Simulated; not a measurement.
# ZrH2: from a guess to a relaxed structure, part 2 of 2

Aim: relax a trial structure of ZrH2 and see where it ends.

DFT PBE, scalar-relativistic, plane waves, PAW. Earlier steps stand in the parts before.

### Step 4. Spin check on a coarse mesh

Contents of input.yaml:

```yaml
crystal:
  lattice:
    - [0.0, 3.2072259212, 3.2072259212]
    - [3.2072259212, 0.0, 3.2072259212]
    - [3.2072259212, 3.2072259212, 0.0]
  atoms:
    - { symbol: Zr, position: [0.5, 0.5, 0.5], spin: 1.0 }
    - { symbol: Zr, position: [0.0, 0.0, 0.0], spin: 1.0 }
    - { symbol: H, position: [0.166463712, 0.5006088639, 0.166463712] }
    - { symbol: H, position: [0.166463712, 0.166463712, 0.166463712] }
    - { symbol: H, position: [0.5006088639, 0.166463712, 0.166463712] }
    - { symbol: H, position: [0.166463712, 0.166463712, 0.5006088639] }
basis:
  ecutwfc: 420
kpoints:
  mp_grid: { grid: [6, 6, 6] }
hamiltonian:
  xc: pbe
scf:
  occupations: { method: gaussian, width: 0.1 }
  lower_state_search: "off"
output:
  forces: true
  stress: true
  eigenvalues: true
  populations: true
magnetization:
  spin_polarized: true
```

Command:

```
$ dft run input.yaml --threads 1 --pin off --max-ram 2560MiB --backend cpu --events-out ev --progress --plain --runs-dir out
```

Output (excerpt; [...] marks lines left out):

```text
[...]
SCF converged after 16 iterations
Magnetization: 0.0000 μB (14.0000 up, 14.0000 down)
Absolute magnetization: 0.0000 μB (∫|ρ↑−ρ↓|, with the PAW one-centre terms)
Spin contamination: 0.0000 ħ² per cell (⟨S²⟩ above its minimum at these occupations)
Per-site moments (μB) at R_I (Å): [(3.6953592067370324e-8, 1.080209612505548), (1.8283172166680241e-7, 0.7628931300897711), (4.177926604855684e-8, 0.6251779734210802), (4.177926602763193e-8, 0.6251779734210802), (4.177926599371454e-8, 0.6251779734210802), (4.17792659995834e-8, 0.6251779734210802)]
Free energy (F): -8428.373093 eV
[...]
E sigma→0 (E₀):  -8428.367646 eV
Entropy (-TS):   -0.010894 eV (-1.816 meV/atom)
Fermi energy:    9.969200 eV
[...]
--- Forces (eV/Å), atoms counted from 1 ---
  atom   1  Zr    -0.00000000     0.00000000    -0.00000000
  atom   2  Zr     0.00000000    -0.00000000     0.00000000
  atom   3  H     -0.00359898     0.00359898    -0.00359898
  atom   4  H      0.00359898     0.00359898     0.00359898
  atom   5  H      0.00359898    -0.00359898    -0.00359898
  atom   6  H     -0.00359898    -0.00359898     0.00359898
[...]
--- Stress (GPa, compression-positive) ---
        0.290767      -0.000000      -0.000000
        0.000000       0.290767       0.000000
       -0.000000       0.000000       0.290767
  P = ⅓ Tr σ = 0.2908 GPa (2.908 kbar)
--- Band table (eV; the first three rows and the last of 32) ---
[... band rows left out ...]
[...]
--- Löwdin populations: 6 sites ---
  site symbol       q [e]    m [muB]
     0     Zr     11.5106     0.0000
     1     Zr     11.8124     0.0000
     2      H      1.1259     0.0000
     3      H      1.1259     0.0000
     4      H      1.1259     0.0000
     5      H      1.1259     0.0000
  spilling = 0.006199 (of n_electrons = 28.000000)
```

It took 18 s on 1 thread of Arm Neoverse N1, shared host; peak memory 0.34 GiB.

By site:

```tsv
atom	Löwdin electrons
Zr1	11.51
Zr2	11.81
H3	1.13
H4	1.13
H5	1.13
H6	1.13
```

The Löwdin counts miss 0.17 of the 28 electrons, which the atomic orbitals do not span, so they are no charges.

The same cell is solved with trial moments on Zr. The largest site moment that stays is 0.00 μB and the cell's total 0.00 μB. The workflow keeps spin only above 0.25 μB on a site, so the next run goes without spin.

### Step 5. Final relaxation

The end of the coarse run is made exact in the group found at a tolerance of 0.06 Å and reduced to its primitive cell.

Contents of input.yaml:

```yaml
crystal:
  lattice:
    - [0.0, 3.2072259212, 3.2072259212]
    - [3.2072259212, 0.0, 3.2072259212]
    - [3.2072259212, 3.2072259212, 0.0]
  atoms:
    - { symbol: Zr, position: [0.5, 0.5, 0.5] }
    - { symbol: Zr, position: [0.0, 0.0, 0.0] }
    - { symbol: H, position: [0.166463712, 0.5006088639, 0.166463712] }
    - { symbol: H, position: [0.166463712, 0.166463712, 0.166463712] }
    - { symbol: H, position: [0.5006088639, 0.166463712, 0.166463712] }
    - { symbol: H, position: [0.166463712, 0.166463712, 0.5006088639] }
basis:
  ecutwfc: 420
kpoints:
  mp_grid: { grid: [10, 10, 10] }
hamiltonian:
  xc: pbe
scf:
  occupations: { method: gaussian, width: 0.1 }
output:
  forces: true
  stress: true
  eigenvalues: true
  write_density: true
  write_potential: true
  elf: true
  volumetric_format: npy
relax:
  adjacent_minimum: "off"
  f_tol: 0.01
  max_steps: 80
  cell: { stress_tol: 0.05 }
```

Command:

```
$ dft run input.yaml --threads 1 --pin off --max-ram 2560MiB --backend cpu --events-out ev --progress --plain --runs-dir out
```

Output:

```text
Warning: RAYON_NUM_THREADS=1 ignored (pool sized by the plan → 1); use --threads N
Engine: dft, aarch64-unknown-linux-gnu
Pseudopotentials: kind: paw
Pseudopotential: Zr, paw, valence charge 12, recommended cutoff 420 eV (normal), Zr.paw
Pseudopotential: H, paw, valence charge 1, recommended cutoff 420 eV (normal), H.paw
Functional definition: PBE
  parameter kappa = 0.804
  parameter beta = 0.06672455060314922
  exchange = pbe_x(kappa = kappa, mu = beta*pi^2/3)
  correlation = pbe_c(beta = beta)
Crystal: 6 atoms, lattice volume = 65.981 Å³
Basis set: ecut = 420 eV, 1243 PW (Γ), exchange–correlation on 64×64×64 points (8 copies of the dense FFT grid, shifted against one another)
Bands: 20, of which v1, the nominal top of the filled ones, is band 14 counted from 1 (13 counted from 0)
Symmetry: 24 space group operations
Space group: F-43m (ITA 216), of the structure as read, at distance tolerance 4.0e-5 Å
k-points: 47 of 1000 (time reversal used)
Non-local potential: Zr, projectors of the file, l = 0: 3, l = 1: 2, l = 2: 2, l = 3: 2
Non-local potential: H, projectors of the file, l = 0: 2, l = 1: 1
PAW form: soft (Blöchl's): semilocal exchange-correlation on the pseudo side does not see the compensation charge
PAW one-centre angular grid: Zr, 590 points (default); XC on 64 Gauss nodes
PAW one-centre angular grid: H, 110 points (default); XC on 64 Gauss nodes
Initial density: superposition of atomic densities (neutral atoms: chi_scale 0, normalization atom), corrected by the library's trained network
Initial wavefunctions: pseudopotential atomic-orbital guess
Functional: x = pbe(κ = 0.804, μ = 0.2195149727645171), c = pbe(β = 0.06672455060314922)
SCF iter   1: F=—  HF=-8428.447957 eV  |F-HF|=—  |Δ(HF+E_count)|=         —  Δρ=1.61e-2  dr2=3.91e-1  ethr=1.77e-3  ⟨swp⟩=4.8  Hψ=3789  notcnv=0
preconditioner: auto → Kerker (q_TF=auto, 2.365 Å⁻¹)  [metal: Δε(μ)=0.022 eV  Ē_g=5.104 eV  σ=0.100 eV  W_gap=0.12  n_scr=14 (ndim 8)  ℏωp=15.8 eV  f_vac=0.000  D(μ)=2.19/eV (n_scr^D=14)]
SCF iter   2: F=—  HF=-8428.377617 eV  |F-HF|=—  |Δ(HF+E_count)|=   7.03e-2  Δρ=4.92e-3  dr2=1.59e-2  ethr=1.40e-3  ⟨swp⟩=2.0  Hψ=1510  notcnv=0  defer=54
SCF iter   3: F=—  HF=-8428.376537 eV  |F-HF|=—  |Δ(HF+E_count)|=   1.08e-3  Δρ=2.35e-3  dr2=2.95e-3  ethr=5.66e-5  ⟨swp⟩=2.1  Hψ=1070  notcnv=0  defer=55
SCF iter   4: F=—  HF=-8428.376960 eV  |F-HF|=—  |Δ(HF+E_count)|=   4.23e-4  Δρ=4.21e-4  dr2=1.94e-4  ethr=1.05e-5  ⟨swp⟩=2.7  Hψ=1260  notcnv=0  defer=55
SCF iter   5: F=—  HF=-8428.376970 eV  |F-HF|=—  |Δ(HF+E_count)|=   9.71e-6  Δρ=1.14e-4  dr2=1.26e-5  ethr=6.92e-7  ⟨swp⟩=2.0  Hψ=1090  notcnv=0  defer=55
SCF iter   6: F=—  HF=-8428.376971 eV  |F-HF|=—  |Δ(HF+E_count)|=   6.11e-7  Δρ=3.65e-5  dr2=1.53e-6  ethr=4.51e-8  ⟨swp⟩=2.3  Hψ=1261  notcnv=0  defer=55
SCF iter   7: F=-8428.376970 eV  HF=-8428.376970 eV  |F-HF|=3.81e-8  |Δ(HF+E_count)|=   2.76e-7  Δρ=8.84e-6  dr2=9.19e-8  ethr=3.57e-10  ⟨swp⟩=10.3  Hψ=6230  notcnv=0
SCF 1 converged in 7 iterations: F = -8428.376970 eV  dr2 = 9.19e-8
relax step   1: F+E_penalty+E_count = -8428.37697022 eV  Δ(F+E_penalty+E_count) = +0.000e0 eV  max|allowed force component| = 2.285e-3 eV/Å  Δτ_max = 0.0000 Å  P = +0.214 GPa  Ω = 65.981 Å³  (7 SCF iters, dr2 threshold 1.00e-7 eV, accepted)
Crystal: 6 atoms, lattice volume = 66.539 Å³
Basis set: ecut = 420 eV, 1291 PW (Γ), exchange–correlation on 64×64×64 points (8 copies of the dense FFT grid, shifted against one another)
Initial density: handed on by an earlier stage of this run
Initial wavefunctions: those handed on with the density
iter 1 solved again at ethr=6.74e-7 eV; its pass at ethr=3.10e-3 eV (dr2=1.89e-4 eV) is discarded
SCF iter   1: F=—  HF=-8428.376092 eV  |F-HF|=—  |Δ(HF+E_count)|=         —  Δρ=5.16e-4  dr2=1.81e-4  ethr=6.74e-7  ⟨swp⟩=2.0  Hψ=5036  notcnv=0
preconditioner: auto → Kerker (q_TF=auto, 2.362 Å⁻¹)  [metal: Δε(μ)=0.048 eV  Ē_g=5.035 eV  σ=0.100 eV  W_gap=0.26  n_scr=14 (ndim 8)  ℏωp=15.8 eV  f_vac=0.000  D(μ)=2.09/eV (n_scr^D=14)]
SCF iter   2: F=—  HF=-8428.376064 eV  |F-HF|=—  |Δ(HF+E_count)|=   2.76e-5  Δρ=2.65e-4  dr2=5.01e-5  ethr=6.46e-7  ⟨swp⟩=1.8  Hψ=1074  notcnv=0
SCF iter   3: F=—  HF=-8428.376059 eV  |F-HF|=—  |Δ(HF+E_count)|=   5.27e-6  Δρ=5.32e-5  dr2=3.67e-6  ethr=1.79e-7  ⟨swp⟩=2.0  Hψ=1166  notcnv=0
SCF iter   4: F=—  HF=-8428.376058 eV  |F-HF|=—  |Δ(HF+E_count)|=   6.54e-7  Δρ=2.38e-5  dr2=8.24e-7  ethr=1.31e-8  ⟨swp⟩=2.0  Hψ=1052  notcnv=0
SCF iter   5: F=-8428.376058 eV  HF=-8428.376058 eV  |F-HF|=1.30e-8  |Δ(HF+E_count)|=   1.61e-7  Δρ=7.24e-6  dr2=5.81e-8  ethr=4.10e-10  ⟨swp⟩=6.1  Hψ=5424  notcnv=0
SCF 2 converged in 5 iterations: F = -8428.376058 eV  dr2 = 5.81e-8
relax step   2: F+E_penalty+E_count = -8428.37605820 eV  Δ(F+E_penalty+E_count) = +9.120e-4 eV  max|allowed force component| = 1.331e-2 eV/Å  Δτ_max = 0.0038 Å  P = -0.316 GPa  Ω = 66.539 Å³  energy of the carried Pulay correction = -5.223e-4 eV  (5 SCF iters, dr2 threshold 1.15e-7 eV, rejected (line search))
Crystal: 6 atoms, lattice volume = 66.170 Å³
iter 1 solved again at ethr=3.04e-7 eV; its pass at ethr=3.10e-3 eV (dr2=8.53e-5 eV) is discarded
SCF iter   1: F=—  HF=-8428.376927 eV  |F-HF|=—  |Δ(HF+E_count)|=         —  Δρ=3.63e-4  dr2=7.93e-5  ethr=3.04e-7  ⟨swp⟩=2.0  Hψ=4889  notcnv=0
preconditioner: auto → Kerker (q_TF=auto, 2.364 Å⁻¹)  [metal: Δε(μ)=0.052 eV  Ē_g=5.068 eV  σ=0.100 eV  W_gap=0.28  n_scr=14 (ndim 8)  ℏωp=15.8 eV  f_vac=0.000  D(μ)=2.08/eV (n_scr^D=14)]
SCF iter   2: F=—  HF=-8428.376919 eV  |F-HF|=—  |Δ(HF+E_count)|=   8.23e-6  Δρ=1.95e-4  dr2=2.35e-5  ethr=2.83e-7  ⟨swp⟩=2.0  Hψ=1068  notcnv=0
SCF iter   3: F=—  HF=-8428.376915 eV  |F-HF|=—  |Δ(HF+E_count)|=   3.81e-6  Δρ=3.10e-5  dr2=9.41e-7  ethr=8.38e-8  ⟨swp⟩=2.0  Hψ=1155  notcnv=0
SCF iter   4: F=—  HF=-8428.376915 eV  |F-HF|=—  |Δ(HF+E_count)|=   1.07e-7  Δρ=9.90e-6  dr2=1.61e-7  ethr=3.36e-9  ⟨swp⟩=2.4  Hψ=1146  notcnv=0
SCF iter   5: F=—  HF=-8428.376915 eV  |F-HF|=—  |Δ(HF+E_count)|=   2.59e-8  Δρ=4.74e-6  dr2=3.13e-8  ethr=5.75e-10  ⟨swp⟩=2.0  Hψ=1117  notcnv=0
SCF iter   6: F=—  HF=-8428.376915 eV  |F-HF|=—  |Δ(HF+E_count)|=   4.78e-9  Δρ=1.12e-6  dr2=1.05e-9  ethr=1.12e-10  ⟨swp⟩=2.0  Hψ=1157  notcnv=0
SCF iter   7: F=-8428.376915 eV  HF=-8428.376915 eV  |F-HF|=1.82e-11  |Δ(HF+E_count)|=  4.18e-11  Δρ=2.29e-7  dr2=2.48e-11  ethr=1.00e-12  ⟨swp⟩=4.4  Hψ=4330  notcnv=0
SCF 3 converged in 7 iterations: F = -8428.376915 eV  dr2 = 2.48e-11
relax step   3: F+E_penalty+E_count = -8428.37691495 eV  Δ(F+E_penalty+E_count) = +5.528e-5 eV  max|allowed force component| = 1.523e-3 eV/Å  Δτ_max = 0.0007 Å  P = +0.010 GPa  Ω = 66.170 Å³  energy of the carried Pulay correction = -1.776e-4 eV  (7 SCF iters, accepted)
Initial wavefunctions: pseudopotential atomic-orbital guess (no wavefunctions were taken with the density)
iter 1 solved again at ethr=6.15e-8 eV; its pass at ethr=3.10e-3 eV (dr2=1.72e-5 eV) is discarded
SCF iter   1: F=—  HF=-8428.377091 eV  |F-HF|=—  |Δ(HF+E_count)|=         —  Δρ=6.84e-5  dr2=7.01e-8  ethr=6.15e-8  ⟨swp⟩=3.1  Hψ=6545  notcnv=0
preconditioner: auto → Kerker (q_TF=auto, 2.364 Å⁻¹)  [metal: Δε(μ)=0.052 eV  Ē_g=5.065 eV  σ=0.100 eV  W_gap=0.28  n_scr=14 (ndim 8)  ℏωp=15.8 eV  f_vac=0.000  D(μ)=2.08/eV (n_scr^D=14)]
SCF iter   2: F=—  HF=-8428.377109 eV  |F-HF|=—  |Δ(HF+E_count)|=   1.72e-5  Δρ=3.46e-5  dr2=1.77e-8  ethr=2.50e-10  ⟨swp⟩=2.0  Hψ=1174  notcnv=0
SCF iter   3: F=-8428.377113 eV  HF=-8428.377113 eV  |F-HF|=1.75e-10  |Δ(HF+E_count)|=   4.76e-6  Δρ=3.74e-7  dr2=4.55e-11  ethr=1.00e-12  ⟨swp⟩=5.3  Hψ=4772  notcnv=0
SCF 4 converged in 3 iterations: F = -8428.377113 eV  dr2 = 4.55e-11
relax step   4: F+E_penalty+E_count = -8428.37711333 eV  Δ(F+E_penalty+E_count) = -1.984e-4 eV  max|allowed force component| = 1.518e-3 eV/Å  Δτ_max = 0.0000 Å  P = +0.011 GPa  Ω = 66.170 Å³  stress off target by 1.12e-2 GPa  SCF on the basis re-selected at this cell (its energy is not comparable with the rows above)  (3 SCF iters)
basis re-selected at this cell: Δ(F+E_penalty+E_count) = -1.984e-4 eV, ΔP = +0.001 GPa vs the last step (what re-selecting the basis moved, of the pressure what is left beyond the Pulay correction that the steps carried, after the strain that the cell walked since its last selection, with what the two solves' SCF thresholds leave and, on support functions, any second-order correction that the steps lacked; it is no measure of the basis error at this ecutwfc). This SCF's stress stands 1.12e-2 GPa from its target on what of the cell is left free (relax.cell.stress_tol is 5.00e-2 GPa) and its largest allowed force component is 1.52e-3 eV/Å (relax.f_tol is 1.00e-2 eV/Å): within both
SCF converged after 3 iterations
Free energy (F): -8428.377113 eV
Harris-Foulkes:  -8428.377113 eV  (|F-HF|=1.75e-10)
Internal energy: -8428.366731 eV  (E = F + TS)
E sigma→0 (E₀):  -8428.371922 eV
Entropy (-TS):   -0.010382 eV (-1.730 meV/atom)
Fermi energy:    9.856792 eV
--- Per-component energies (eV) ---
  E_band       = -278.349851
  E_kinetic    = 720.171077
  E_local      = -1560.743865  (includes V_loc(G=0)·N_el)
  E_nonlocal   = 166.536125
  E_hartree    = 493.290557
  E_xc         = -358.496961
  E_vxc        = -427.508814  (∫ρ·V_xc dr)
  E_paw        = -5910.189772  (= ΣΔE_a)
  E_vpaw       = -163.381190  (= ΣTr[D̂ρ^β])
  E_aug_tail   = -0.004301  (compensation charges beyond the density's cutoff)
  E_ewald      = -1978.929593
  E_smearing   = -0.010382  (= −TS)
  E_closure    = 0.000000  (closes the sum)
  Σ components = -8428.377113   (vs F -8428.377113, Δ=0.00e0)
--- Forces (eV/Å), atoms counted from 1 ---
  atom   1  Zr    -0.00000000     0.00000000     0.00000000
  atom   2  Zr    -0.00000000    -0.00000000    -0.00000000
  atom   3  H     -0.00151751     0.00151751    -0.00151751
  atom   4  H      0.00151751     0.00151751     0.00151751
  atom   5  H      0.00151751    -0.00151751    -0.00151751
  atom   6  H     -0.00151751    -0.00151751     0.00151751
  max |Σ_I F_I| component: 7.29e-17 eV/Å
--- Stress (GPa, compression-positive) ---
        0.011158      -0.000000      -0.000000
       -0.000000       0.011158      -0.000000
       -0.000000       0.000000       0.011158
  P = ⅓ Tr σ = 0.0112 GPa (0.112 kbar)
--- Band table (eV; the first three rows and the last of 47) ---
  k-point 0: bands = ["-39.6465", "-38.1440", "-17.6461", "-17.6461", "-17.6461", "-16.2957", "-16.2957", "-16.2957", "0.4992", "6.5472", "6.5472", "6.5472", "8.5601", "8.5601", "10.4575", "12.6298", "12.6298", "12.6298", "15.3870", "15.3870"]
  k-point 1: bands = ["-39.6461", "-38.1442", "-17.6462", "-17.6443", "-17.6443", "-16.3024", "-16.2993", "-16.2993", "0.5768", "6.4496", "6.6088", "6.6088", "8.6439", "8.6439", "10.7855", "12.3552", "12.5058", "12.5058", "14.6085", "14.6085"]
  k-point 2: bands = ["-39.6451", "-38.1448", "-17.6465", "-17.6395", "-17.6395", "-16.3199", "-16.3089", "-16.3089", "0.7843", "6.2806", "6.7800", "6.7800", "8.8933", "8.8933", "11.3477", "11.9694", "12.1710", "12.1710", "13.6380", "13.6380"]
  k-point 46: bands = ["-39.6422", "-38.1456", "-17.7021", "-17.6869", "-17.6361", "-16.3359", "-16.2903", "-16.2844", "1.5627", "6.1107", "7.2277", "7.8947", "8.7317", "9.3248", "10.0313", "11.1916", "11.5523", "11.7054", "12.4053", "13.1074"]
--- Relaxed structure (3 steps of the walk, 2 accepted, 1 SCFs on fresh bases) ---
  F+E_penalty+E_count = -8428.37711333 eV   max|allowed force component| = 1.518e-3 eV/Å   (the final SCF, on the basis selected at the relaxed cell)
  cell:  # Å, volume = 66.1701 Å³
    - [-2.547686016447794e-35, 3.210286865733687, 3.210286865733687]
    - [3.210286865733687, 6.369215041119486e-34, 3.210286865733687]
    - [3.210286865733687, 3.210286865733687, 7.643058049343384e-34]
  atoms:
    - { symbol: Zr, position: [0.5, 0.5, 0.5] }
    - { symbol: Zr, position: [1.2715671327766022e-17, 1.2732573819188887e-17, 1.2721305491573647e-17] }
    - { symbol: H, position: [0.16639795038885016, 0.5008061488334496, 0.1663979503888502] }
    - { symbol: H, position: [0.16639795038885016, 0.16639795038885016, 0.16639795038885016] }
    - { symbol: H, position: [0.5008061488334496, 0.16639795038885016, 0.1663979503888502] }
    - { symbol: H, position: [0.16639795038885016, 0.16639795038885016, 0.5008061488334496] }
```

It took 52 s on 1 thread of Arm Neoverse N1, shared host; peak memory 0.38 GiB.

Relaxation path:

| step | energy from step 1 (eV/cell) | largest force component (eV/Å) | pressure (GPa) | volume (Å³) |
| --- | --- | --- | --- | --- |
| 1 | 0.0000 | 0.0023 | 0.21 | 65.98 |
| 2 | 0.0009 | 0.0133 | -0.32 | 66.54 |
| 3 | 0.0001 | 0.0015 | 0.01 | 66.17 |
| 4 | -0.0001 | 0.0015 | 0.01 | 66.17 |

Step 1 is the start. Step 4 repeats the geometry before it on a plane-wave basis chosen anew for that cell, so its energy need not be comparable with the rows above. Step 2 was tried and not accepted.

Lengths and angles in the start's conventional setting:

|  | before | after | change |
| --- | --- | --- | --- |
| a (Å) | 6.414 | 6.421 | +0.1 % |
| b (Å) | 6.414 | 6.421 | +0.1 % |
| c (Å) | 6.414 | 6.421 | +0.1 % |
| volume (Å³/atom) | 11.00 | 11.03 | +0.3 % |
| shortest distance (Å) | 1.516 | 1.518 | +0.2 % |
| space group (0.01 Å) | F-43m | F-43m | same |

Forces and stress were held to the start's 24 operations: a distortion of lower symmetry was not tested.

The maps below are laid out on this run's own conventional cell (a, b, c = 6.421, 6.421, 6.421 Å).

Density in a lattice plane of the grid's cell (edges 6.42 and 6.42 Å, at 0.000 of the third edge), which holds Zr.

Ten even steps from '0' (0.11 e/Å³) to '9' (3.89 e/Å³):
```
997200000279997200000279
753100000035753000000135
110000000001110000000001
000000000000000000000000
000000000000000000000000
000000000000000000000000
110000000001110000000001
753000000135753100000035
997200000279997200000279
798410000389698300001489
997200000279997200000279
753000000135753100000035
110000000001110000000001
000000000000000000000000
000000000000000000000000
000000000000000000000000
110000000001110000000001
753100000035753000000135
997200000279997200000279
698300001489798410000389
```
Columns run along the first of these edges and rows up along the second, over one cell in 24 and 20 even steps from the bottom left corner. Atoms in the plane (fractional): Zr at (0.00, 0.50), Zr at (0.50, 0.00), Zr at (0.00, 0.00), Zr at (0.50, 0.50).

ELF in the same plane.

Values, 12 rows by 12 columns:
```
0.76 0.70 0.17 0.30 0.21 0.71 0.79 0.72 0.21 0.30 0.17 0.69
0.29 0.17 0.26 0.34 0.14 0.21 0.47 0.21 0.14 0.34 0.26 0.17
0.30 0.30 0.34 0.34 0.34 0.30 0.30 0.30 0.34 0.34 0.34 0.30
0.47 0.21 0.14 0.34 0.26 0.17 0.29 0.17 0.26 0.34 0.14 0.21
0.79 0.71 0.21 0.30 0.17 0.70 0.76 0.69 0.17 0.30 0.21 0.72
0.00 0.79 0.47 0.30 0.29 0.76 0.00 0.76 0.29 0.30 0.47 0.79
0.79 0.72 0.21 0.30 0.17 0.69 0.76 0.70 0.17 0.30 0.21 0.71
0.47 0.21 0.14 0.34 0.26 0.17 0.29 0.17 0.26 0.34 0.14 0.21
0.30 0.30 0.34 0.34 0.34 0.30 0.30 0.30 0.34 0.34 0.34 0.30
0.29 0.17 0.26 0.34 0.14 0.21 0.47 0.21 0.14 0.34 0.26 0.17
0.76 0.69 0.17 0.30 0.21 0.72 0.79 0.71 0.21 0.30 0.17 0.70
0.00 0.76 0.29 0.30 0.47 0.79 0.00 0.79 0.47 0.30 0.29 0.76
```
Columns run along the first of these edges and rows up along the second, over one cell in 12 and 12 even steps from the bottom left corner. Atoms in the plane (fractional): Zr at (0.00, 0.50), Zr at (0.50, 0.00), Zr at (0.00, 0.00), Zr at (0.50, 0.50).

Both are smooth fields of the valence electrons: close to the nuclei they are not physical.

Outside the cores ELF peaks at 1.00 at H.

### Step 6. Results

The summary covers parts 1 to 2. Changes of volume or cell count from the first structure of part 1.

| quantity | value |
| --- | --- |
| symmetry at the end (tolerance 0.05 Å) | space group F-43m (No. 216) |
| conventional cell | a = 6.421 Å, b = 6.421 Å, c = 6.421 Å, α = 90.00°, β = 90.00°, γ = 90.00° |
| volume | 11.03 Å³/atom |
| energy over the elements (uncorrected; H, N, O, F and Cl as molecules) | +0.46 eV/atom |
| gap on the mesh | none (metal) |

In words: The space group F-43m (No. 216) is kept, and the volume per atom grows by 7.3 % from the first guess. The formation energy is positive, so the separate elements lie lower. No finished test with a distortion of lower symmetry is shown, so the end may be a saddle point. Other magnetic orders were not searched.
